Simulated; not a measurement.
The system is RuS.

```xyz
2
Lattice="3.3690 0.0000 0.0000 -1.6845 2.9176 0.0000 0.0000 0.0000 3.2879" Properties=species:S:1:pos:R:3 pbc="T T T"
Ru    0.0000    0.0000    0.0000
S     1.6845    0.9725    1.6440
```

The cell comes from a database or a generator and needn't be the stable form of this composition.

```yaml
Program: an electronic-structure code
Task: relaxation of cell and atoms
Functional: LDA
Potentials_or_basis: built-in PAW
Cutoff: "420 eV (not typed: the program's choice for these potentials)"
k_mesh: 7 × 7 × 6
Occupations: fermi-dirac, width 0.05 eV
Spin: spin-orbit coupling, no magnetisation
```

At the start: volume 16.16 Å³/atom.

Problem. Where does the relaxation end?

Solution. It ends after 9 steps and the volume is 13.27 Å³/atom (-17.9 %); space group P-6m2 (No. 187, to 0.05 Å).

Step by step:
```
step  energy change (eV)  largest force (eV/Å)  volume (Å³)
   1              0.0000                0.0000        32.32
   2             -0.4149                0.0000        27.88
   3             -0.4265                0.0000        27.15
   4             -0.4443                0.0000        25.44
   5             -0.4814                0.0000        26.04
   6             -0.5139                0.0000        26.67
   7             -0.5145                0.0000        26.57
   8             -0.5146                0.0000        26.54
   9             -0.5139                0.0000        26.54
```

Final structure:
```
CELL_PARAMETERS angstrom
2.99167 0.00000 0.00000
-1.49584 2.59086 0.00000
0.00000 0.00000 3.42428
ATOMIC_POSITIONS crystal
Ru 0.00000 0.00000 0.00000
S 0.66667 0.33333 0.50000
```

Caveat: the volume moved by over 15 %; the plane-wave basis is chosen anew once the cell has moved, so the energies of steps on either side of that aren't comparable; the PAW data sets come from PBE, with cores solved anew for the run's functional, which leaves a small shift of forces and pressure.

Cost: the LDA cell relaxation with spin-orbit coupling behind this (2 atoms in its input) took 34 s (wall time) on 2 threads of Arm Neoverse V1, with a peak memory of 0.42 GiB. Launch command: `dft run input.yaml --threads 2 --pin off --max-ram 5632MiB --backend cpu --events-out ev --progress --plain --runs-dir out`. The host was shared, and the program was a development build.
